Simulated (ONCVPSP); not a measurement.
**An ONCV potential for mercury, from input to tests**

Task: generate the file, and judge it by its errors in other configurations, its logarithmic derivatives, its ghosts and its cutoff.

The numbers are computed with ONCVPSP 4.0.1 (BLYP, scalar-relativistic, spin-unpolarised reference atom).

## 1. The atom and the settings

The settings as typed:

```
element                 : mercury (Hg, Z = 80)
type                    : optimised norm-conserving Vanderbilt (ONCV)
frozen core             : [Kr] 4d10
valence charge          : 34
reference configuration : 4f14 5s2 5p6 5d10 6s2
partial waves           : 5s+6s: rc 1.70 bohr, ncon 3, nbas 8, qcut 9 1/bohr, 2 projectors; 5p: rc 1.60 bohr, ncon 5, nbas 9, qcut 9.5 1/bohr, 2 projectors, debl 3.4 Ha; 5d: rc 2.05 bohr, ncon 4, nbas 9, qcut 9.2 1/bohr, 3 projectors, debl 0.5 Ha; 4f: rc 0.80 bohr, ncon 4, nbas 8, qcut 18.5 1/bohr, 2 projectors, debl 3.6 Ha
local potential         : polynomial inside 0.80 bohr (lpopt 4, dvloc0 0 Ha)
core correction         : not asked for
```

## 2. Generating the potential

Hg.dat reads:

```
# ATOM AND REFERENCE CONFIGURATION
# atsym  z   nc   nv     iexc    psfile
  Hg 80.00    9    5  -106131      upf
#
#   n    l    f
    1    0    2.00
    2    0    2.00
    2    1    6.00
    3    0    2.00
    3    1    6.00
    3    2   10.00
    4    0    2.00
    4    1    6.00
    4    2   10.00
    4    3   14.00
    5    0    2.00
    5    1    6.00
    5    2   10.00
    6    0    2.00
#
# PSEUDOPOTENTIAL AND OPTIMIZATION
# lmax
    3
#
#   l,   rc,      ep,       ncon, nbas, qcut
    0    1.70    0.00    3    8    9.00
    1    1.60    0.00    5    9    9.50
    2    2.05    0.00    4    9    9.20
    3    0.80    0.00    4    8   18.50
#
# LOCAL POTENTIAL
# lloc, lpopt,  rc(5),   dvloc0
    4    4    0.80    0.00
#
# VANDERBILT-KLEINMAN-BYLANDER PROJECTORs
# l, nproj, debl
    0    2    3.10
    1    2    3.40
    2    3    0.50
    3    2    3.60
#
# MODEL CORE CHARGE
# icmod, fcfact, rcfact
    0    0.00    0.00
#
# LOG DERIVATIVE ANALYSIS
# epsh1, epsh2, depsh
   -6.00    5.00    0.04
#
# OUTPUT GRID
# rlmax, drl
    6.00    0.01
#
# TEST CONFIGURATIONS
# ncnf
    4
# nvcnf
#   n    l    f
    5
    4    3   14.00
    5    0    2.00
    5    1    6.00
    5    2   10.00
    6    0    1.00
#
    5
    4    3   14.00
    5    0    2.00
    5    1    6.00
    5    2   10.00
    6    0    0.00
#
    5
    4    3   14.00
    5    0    2.00
    5    1    6.00
    5    2    9.00
    6    0    0.00
#
    6
    4    3   14.00
    5    0    2.00
    5    1    6.00
    5    2   10.00
    6    0    0.00
    6    1    1.00
#
```

The run is started by

```sh
$ oncvpsp.x < Hg.dat > Hg.out
```

The output, Hg.out (without the consistency checks and plot data):

```text
ONCVPSP  (Optimized Norm-Conservinng Vanderbilt PSeudopotential)
scalar-relativistic version 4.0.1

#   n    l    f        energy (Ha)
    1    0    2.00    -3.0573993E+03
    2    0    2.00    -5.4186317E+02
    2    1    6.00    -4.6718866E+02
    3    0    2.00    -1.2857456E+02
    3    1    6.00    -1.0700641E+02
    3    2   10.00    -8.4336438E+01
    4    0    2.00    -2.8257157E+01
    4    1    6.00    -2.1187864E+01
    4    2   10.00    -1.2808333E+01
    4    3   14.00    -3.5183365E+00
    5    0    2.00    -4.3410462E+00
    5    1    6.00    -2.4395352E+00
    5    2   10.00    -3.5659548E-01
    6    0    2.00    -2.4953009E-01

Reference configufation results
  iterations    26
  all-electron total energy (Ha)   -1.96237413D+04

Begin loop to  construct optimized pseudo wave functions
and semi-local pseudopoentials for all angular momenta

Calculating optimized projector #   1

 for l=   0

    Fraction of norm inside rc  0.987573
    Optimizing pswf for qcut=   9.01 a_B^-1,  ecut=  40.59 Ha
    Residual kinetic energy error=  3.32D-08 Ha

    Energy error per electron        Cutoff
         Ha          eV             Ha
         0.01000     0.27211       18.13
         0.00100     0.02721       24.57
         0.00010     0.00272       29.13
         0.00001     0.00027       32.95

Calculating optimized projector #   2

 for l=   0

    Fraction of norm inside rc  0.128073
    Optimizing pswf for qcut=   9.01 a_B^-1,  ecut=  40.59 Ha
    Residual kinetic energy error=  3.44D-08 Ha

    Energy error per electron        Cutoff
         Ha          eV             Ha
         0.01000     0.27211       14.84
         0.00100     0.02721       22.86
         0.00010     0.00272       28.51
         0.00001     0.00027       32.80

   Wellstate for l =  1  n =  7
     eigenvalue =   0.9605
     asymptotic potential =   1.4605
     half-point radius =  4.5395

Calculating optimized projector #   1

 for l=   1

    Fraction of norm inside rc  0.930248
    Optimizing pswf for qcut=   9.51 a_B^-1,  ecut=  45.25 Ha
    Residual kinetic energy error=  3.49D-06 Ha

    Energy error per electron        Cutoff
         Ha          eV             Ha
         0.01000     0.27211       22.89
         0.00100     0.02721       32.16
         0.00010     0.00272       37.97
         0.00001     0.00027       43.05

Calculating optimized projector #   2

 for l=   1

    Fraction of norm inside rc  0.055284
    Optimizing pswf for qcut=   9.51 a_B^-1,  ecut=  45.25 Ha
    Residual kinetic energy error=  1.86D-06 Ha

    Energy error per electron        Cutoff
         Ha          eV             Ha
         0.01000     0.27211       10.89
         0.00100     0.02721       27.97
         0.00010     0.00272       36.04
         0.00001     0.00027       41.73

   Wellstate for l =  2  n =  6
     eigenvalue =   0.1434
     asymptotic potential =   0.6434
     half-point radius = 11.3869

   Wellstate for l =  2  n =  7
     eigenvalue =   0.6434
     asymptotic potential =   1.1434
     half-point radius =  7.5739

Calculating optimized projector #   1

 for l=   2

    Fraction of norm inside rc  0.833696
    Optimizing pswf for qcut=   9.21 a_B^-1,  ecut=  42.40 Ha
    Residual kinetic energy error=  1.55D-09 Ha

    Energy error per electron        Cutoff
         Ha          eV             Ha
         0.01000     0.27211       17.77
         0.00100     0.02721       22.92
         0.00010     0.00272       27.56
         0.00001     0.00027       31.48

Calculating optimized projector #   2

 for l=   2

    Fraction of norm inside rc  0.022273
    Optimizing pswf for qcut=   9.21 a_B^-1,  ecut=  42.40 Ha
    Residual kinetic energy error=  3.84D-11 Ha

    Energy error per electron        Cutoff
         Ha          eV             Ha
         0.01000     0.27211        9.78
         0.00100     0.02721       15.93
         0.00010     0.00272       21.43
         0.00001     0.00027       26.30

Calculating optimized projector #   3

 for l=   2

    Fraction of norm inside rc  0.049761
    Optimizing pswf for qcut=   9.21 a_B^-1,  ecut=  42.40 Ha
    Residual kinetic energy error=  2.07D-10 Ha

    Energy error per electron        Cutoff
         Ha          eV             Ha
         0.01000     0.27211       13.09
         0.00100     0.02721       18.96
         0.00010     0.00272       24.16
         0.00001     0.00027       28.75

   Wellstate for l =  3  n =  5
     eigenvalue =   0.0817
     asymptotic potential =   0.5817
     half-point radius = 32.3949

Calculating optimized projector #   1

 for l=   3

    Fraction of norm inside rc  0.914496
    Optimizing pswf for qcut=  18.52 a_B^-1,  ecut= 171.45 Ha
    Residual kinetic energy error=  2.75D-03 Ha

    Energy error per electron        Cutoff
         Ha          eV             Ha
         0.01000     0.27211      158.95
         0.00100     0.02721      282.09
         0.00010     0.00272      444.51
         0.00001     0.00027      696.32

Calculating optimized projector #   2

 for l=   3

    Fraction of norm inside rc  0.000000
    Optimizing pswf for qcut=  18.52 a_B^-1,  ecut= 171.45 Ha
    Residual kinetic energy error=  7.64D-09 Ha

    Energy error per electron        Cutoff
         Ha          eV             Ha
         0.01000     0.27211        0.07
         0.00100     0.02721        0.25
         0.00010     0.00272        0.70
         0.00001     0.00027       63.83

Construct Vanderbilt / Kleinmman-Bylander projectors

B matrix Hermiticity error, ll=   0
   1   2    7.7703E-04

  Orthonormal projector coefficients  2.0096E+01  2.9499E+00

B matrix Hermiticity error, ll=   1
   1   2   -4.9101E-04

  Orthonormal projector coefficients  1.7220E+01  2.3865E+00

B matrix Hermiticity error, ll=   2
   1   2    2.5207E-05
   1   3   -8.2245E-05
   2   3    8.4062E-06

  Orthonormal projector coefficients  1.0973E+01  1.3417E+00  3.4343E-02

B matrix Hermiticity error, ll=   3
   1   2    4.4410E-06

  Orthonormal projector coefficients -4.8309E+01 -1.6896E+01

Pseudoatom total energy -608.740502

Diagnostic tests using Vanderbilt-Kleinman-Bylander pseudopotentials
  1 or more projectors used as specified by nproj input data

   l    rcore       rmatch      e in        delta e   norm test  slope test

   0   1.7015930   1.7532570  -4.3410462   0.0000024   1.0002925   1.0002588
   0   1.7015930   1.7532570  -0.2495301   0.0000037   1.0000538   1.0000347

   1   1.6027872   1.6514513  -2.4395352   0.0000010   1.0002205   1.0002220
   1   1.6027872   1.6514513   0.9604648   0.0000476   1.0003747   1.0003747

   2   2.0605875   2.1231514  -0.3565955   0.0000029   1.0001216   1.0001359
   2   2.0605875   2.1231514   0.1434045   0.0000063   1.0002239   1.0002239
   2   2.0605875   2.1231514   0.6434045   0.0000113   1.0002654   1.0002654

   3   0.8007743   0.8250875  -3.5183365  -0.0000684   1.0007510   1.0008139
   3   0.8007743   0.8250875   0.0816635   0.0001325   1.0010925   1.0010925

 Testing for bound ghosts
   n   l    E NL Schr. Eq   E Basis Diag.   E Cutoff

   1   0       -4.341044       -4.341032     91.85
   2   0       -0.249526       -0.224200     91.85

   2   1       -2.439534       -2.439531    154.57

   3   2       -0.356593       -0.356394    130.73

   4   3       -3.518405       -3.518145    607.96

 Testing for highly-localized positive-energy ghosts
       l    <radius>/rc     E Basis Diag.   E Cutoff

       0        0.197178        1.258082     91.85  WARNING - GHOST(+)

Test configuration 0

   n   l     f        eae           eps        diff
   1   0  2.0000-3057.39932698
   2   0  2.0000 -541.86317425
   2   1  6.0000 -467.18865813
   3   0  2.0000 -128.57456229
   3   1  6.0000 -107.00640551
   3   2 10.0000  -84.33643792
   4   0  2.0000  -28.25715736
   4   1  6.0000  -21.18786383
   4   2 10.0000  -12.80833298
   4   3 14.0000   -3.51833655   -3.51840499   -6.84D-05
   5   0  2.0000   -4.34104624   -4.34104380    2.44D-06
   5   1  6.0000   -2.43953516   -2.43953416    1.00D-06
   5   2 10.0000   -0.35659548   -0.35659259    2.89D-06
   6   0  2.0000   -0.24953009   -0.24952643    3.67D-06

    Total energies and differences
      AE_ref= -1.96237413D+04  AE_tst= -1.96237413D+04  dif=  0.00D+00
      PS_ref= -6.08740502D+02  PS_tst= -6.08740502D+02  dif= -6.51D-10
      PSP excitation error=  6.51D-10

Test configuration 1

   n   l     f        eae           eps        diff
   1   0  2.0000-3057.73440516
   2   0  2.0000 -542.19569185
   2   1  6.0000 -467.52122615
   3   0  2.0000 -128.90758972
   3   1  6.0000 -107.33943879
   3   2 10.0000  -84.66925585
   4   0  2.0000  -28.59056974
   4   1  6.0000  -21.52126712
   4   2 10.0000  -13.14165514
   4   3 14.0000   -3.85168891   -3.85546373   -3.77D-03
   5   0  2.0000   -4.67529802   -4.67638679   -1.09D-03
   5   1  6.0000   -2.77472646   -2.77494970   -2.23D-04
   5   2 10.0000   -0.68718806   -0.68711642    7.16D-05
   6   0  1.0000   -0.54247298   -0.54259025   -1.17D-04

    Total energies and differences
      AE_ref= -1.96237413D+04  AE_tst= -1.96233482D+04  dif=  3.93D-01
      PS_ref= -6.08740502D+02  PS_tst= -6.08347229D+02  dif=  3.93D-01
      PSP excitation error= -1.93D-04

Test configuration 2

   n   l     f        eae           eps        diff
   1   0  2.0000-3058.11101886
   2   0  2.0000 -542.56880496
   2   1  6.0000 -467.89441733
   3   0  2.0000 -129.28108510
   3   1  6.0000 -107.71294056
   3   2 10.0000  -85.04251097
   4   0  2.0000  -28.96434565
   4   1  6.0000  -21.89500430
   4   2 10.0000  -13.51525479
   4   3 14.0000   -4.22523677   -4.23418611   -8.95D-03
   5   0  2.0000   -5.04896614   -5.05175452   -2.79D-03
   5   1  6.0000   -3.14879507   -3.14943423   -6.39D-04
   5   2 10.0000   -1.05342072   -1.05333177    8.90D-05

    Total energies and differences
      AE_ref= -1.96237413D+04  AE_tst= -1.96226473D+04  dif=  1.09D+00
      PS_ref= -6.08740502D+02  PS_tst= -6.07645807D+02  dif=  1.09D+00
      PSP excitation error= -6.86D-04

Test configuration 3

   n   l     f        eae           eps        diff
   1   0  2.0000-3058.67502026
   2   0  2.0000 -543.13457513
   2   1  6.0000 -468.46019385
   3   0  2.0000 -129.84438116
   3   1  6.0000 -108.27621996
   3   2 10.0000  -85.60626700
   4   0  2.0000  -29.52581511
   4   1  6.0000  -22.45630796
   4   2 10.0000  -14.07643406
   4   3 14.0000   -4.78567192   -4.79131822   -5.65D-03
   5   0  2.0000   -5.59959569   -5.60210949   -2.51D-03
   5   1  6.0000   -3.68987789   -3.69038601   -5.08D-04
   5   2  9.0000   -1.55581066   -1.55571967    9.10D-05

    Total energies and differences
      AE_ref= -1.96237413D+04  AE_tst= -1.96213465D+04  dif=  2.39D+00
      PS_ref= -6.08740502D+02  PS_tst= -6.06344792D+02  dif=  2.40D+00
      PSP excitation error= -9.18D-04

Test configuration 4

   n   l     f        eae           eps        diff
   1   0  2.0000-3057.80324041
   2   0  2.0000 -542.26310238
   2   1  6.0000 -467.58858774
   3   0  2.0000 -128.97552009
   3   1  6.0000 -107.40736091
   3   2 10.0000  -84.73705241
   4   0  2.0000  -28.65879166
   4   1  6.0000  -21.58946535
   4   2 10.0000  -13.20978282
   4   3 14.0000   -3.91981411   -3.92765818   -7.84D-03
   5   0  2.0000   -4.74369459   -4.74601125   -2.32D-03
   5   1  6.0000   -2.84322173   -2.84371199   -4.90D-04
   5   2 10.0000   -0.75132511   -0.75121705    1.08D-04
   6   1  1.0000   -0.31070833   -0.31075961   -5.13D-05

    Total energies and differences
      AE_ref= -1.96237413D+04  AE_tst= -1.96230775D+04  dif=  6.64D-01
      PS_ref= -6.08740502D+02  PS_tst= -6.08076320D+02  dif=  6.64D-01
      PSP excitation error= -4.20D-04
```

Run time: 9.1 s. Hardware: 1 thread, shared host.

Partial waves on a coarse radial grid (AE all-electron, PS pseudo):

| r (bohr) | 5p AE | 5p PS | 5d AE | 5d PS |
| --- | --- | --- | --- | --- |
| 0.103 | 0.3238 | 0.0268 | 0.2960 | 0.0034 |
| 0.205 | 0.0137 | 0.1057 | -0.0778 | 0.0259 |
| 0.308 | -0.5980 | 0.2352 | -0.4175 | 0.0814 |
| 0.410 | -0.4667 | 0.4046 | -0.3691 | 0.1733 |
| 0.513 | 0.0432 | 0.5998 | -0.1036 | 0.2974 |
| 0.615 | 0.5497 | 0.7920 | 0.2034 | 0.4378 |
| 0.718 | 0.9104 | 0.9568 | 0.4722 | 0.5799 |
| 0.820 | 1.1004 | 1.0671 | 0.6695 | 0.7042 |
| 0.923 | 1.1576 | 1.1129 | 0.7998 | 0.8013 |
| 1.025 | 1.1235 | 1.0941 | 0.8713 | 0.8634 |
| 1.128 | 1.0355 | 1.0227 | 0.8992 | 0.8922 |
| 1.230 | 0.9228 | 0.9192 | 0.8955 | 0.8918 |
| 1.332 | 0.8029 | 0.8023 | 0.8709 | 0.8697 |
| 1.435 | 0.6853 | 0.6851 | 0.8326 | 0.8324 |
| 1.538 | 0.5772 | 0.5770 | 0.7864 | 0.7865 |
| 1.640 | 0.4822 | 0.4821 | 0.7368 | 0.7368 |
| 1.743 | 0.3989 | 0.3989 | 0.6855 | 0.6854 |
| 1.845 | 0.3288 | 0.3287 | 0.6352 | 0.6351 |
| 1.948 | 0.2691 | 0.2691 | 0.5860 | 0.5860 |
| 2.050 | 0.2199 | 0.2198 | 0.5397 | 0.5396 |
| 2.153 | 0.1787 | 0.1787 | 0.4956 | 0.4955 |
| 2.255 | 0.1452 | 0.1452 | 0.4548 | 0.4547 |
| 2.358 | 0.1175 | 0.1175 | 0.4165 | 0.4165 |
| 2.460 | 0.0951 | 0.0951 | 0.3815 | 0.3814 |
| 2.562 | 0.0768 | 0.0768 | 0.3491 | 0.3491 |
| 2.665 | 0.0619 | 0.0619 | 0.3191 | 0.3191 |

## 3. The configuration tests of the same run

Energies count from the reference configuration 4f14 5s2 5p6 5d10 6s2; the error is all-electron less pseudo.

```tsv
valence configuration	charge	ΔE all-electron (eV)	error AE − PS (meV)
4f14 5s2 5p6 5d10 6s1	+1	10.696	-5.3
4f14 5s2 5p6 5d10 6s0	+2	29.770	-19
4f14 5s2 5p6 5d9 6s0	+3	65.166	-25
4f14 5s2 5p6 5d10 6s0 6p1	+1	18.062	-11
```

## 4. Does it scatter like the atom?

Taken from the files of the generation run. The phase is arctan(r·R′/R) of the radial function R, unwrapped, with energies in Ha. A pole is an energy at which the radial function vanishes at the test radius. The pseudo phase is shifted by a multiple of π to meet the all-electron one at the reference energy. Levels narrower than the energy grid can be missing from the poles. The last column is the largest difference on the grid between −0.5 and +0.5 Ha.

```tsv
channel	radius (bohr)	reference (Ha)	poles AE	poles PS	window around the reference with phases within 0.05 rad (Ha)	largest difference near zero (rad)
s	1.72	-0.25	-4.18, 4.75	-4.18, 4.82	below 1.2	0.003
p	1.62	-2.44	-1.87	-1.87	the whole range	0.000
d	2.09	-0.36	0.07	0.07	the whole range	0.000
f	0.81	-3.52	-1.93	-1.93	the whole range	0.000
```

Phases (rad) along the scan:

| E (Ha) | s AE | s PS | p AE | p PS |
| --- | --- | --- | --- | --- |
| -5.96 | 1.299 | 1.299 | 1.298 | 1.298 |
| -5.40 | 1.242 | 1.242 | 1.266 | 1.266 |
| -4.84 | 1.023 | 1.023 | 1.218 | 1.218 |
| -4.28 | -1.482 | -1.482 | 1.135 | 1.135 |
| -3.72 | -1.736 | -1.736 | 0.947 | 0.946 |
| -3.16 | -1.816 | -1.817 | 0.202 | 0.202 |
| -2.60 | -1.883 | -1.883 | -1.169 | -1.169 |
| -2.04 | -1.962 | -1.963 | -1.520 | -1.520 |
| -1.48 | -2.080 | -2.081 | -1.656 | -1.656 |
| -0.92 | -2.289 | -2.289 | -1.745 | -1.745 |
| -0.36 | -2.719 | -2.719 | -1.826 | -1.827 |
| 0.20 | -3.460 | -3.462 | -1.923 | -1.923 |
| 0.76 | -4.034 | -4.041 | -2.065 | -2.065 |
| 1.32 | -4.310 | -4.226 | -2.318 | -2.318 |
| 1.88 | -4.454 | -4.445 | -2.833 | -2.833 |
| 2.44 | -4.540 | -4.535 | -3.583 | -3.584 |
| 3.00 | -4.599 | -4.595 | -4.069 | -4.071 |
| 3.56 | -4.643 | -4.639 | -4.304 | -4.305 |
| 4.12 | -4.678 | -4.675 | -4.431 | -4.433 |
| 4.68 | -4.709 | -4.705 | -4.510 | -4.512 |

## 5. Convergence and ghost test

Read off the output, the cutoffs (Ha) at which the residual kinetic energy of the hardest occupied pseudo-wave falls to 1 and 0.1 mHa per electron: 282 Ha and 445 Ha.

The program's own ghost test: no bound ghost flagged; GHOST(+) flagged for s at 34.2 eV.

Cutoff (Ha) at which the first wave of each channel reaches a given error (Ha per electron):

| error | s | p | d | f |
| --- | --- | --- | --- | --- |
| 1.0e-02 | 18.1 | 22.9 | 17.8 | 158.9 |
| 3.2e-03 | 21.5 | 28.2 | 20.5 | 170.1 |
| 1.0e-03 | 24.6 | 32.2 | 22.9 | 282.1 |
| 3.2e-04 | 26.9 | 35.4 | 25.4 | 406.1 |
| 1.0e-04 | 29.1 | 38.0 | 27.6 | 444.5 |
| 3.2e-05 | 31.2 | 40.7 | 29.6 | 553.7 |
| 1.0e-05 | 32.9 | 43.1 | 31.5 | 696.3 |

## 6. Outcome

| quantity | value |
| --- | --- |
| cutoffs for 1 and 0.1 mHa per electron, occupied waves | 282 Ha and 445 Ha |
| bound ghosts | none found |
| GHOST(+) flags | s at 34 eV |
| largest test error (AE − PS) | -25 meV, for 4f14 5s2 5p6 5d9 6s0 |
| largest phase difference near zero energy, channels read | 0.003 rad |

**Reading.** By total energies transferability is good: the largest error is 25 meV on 65.2 eV, for 4f14 5s2 5p6 5d9 6s0. By its cutoff, 282 Ha for the looser tolerance, it is very hard. At the looser tolerance the 4f wave is the slowest; 5p needs 32 Ha. It is free of bound ghosts as far as tested. Near zero energy the phases of the channels with partial waves agree within 0.003 rad. The program also flags highly localised states, GHOST(+) (s). These are tests on the free atom; a crystal test is still owed.
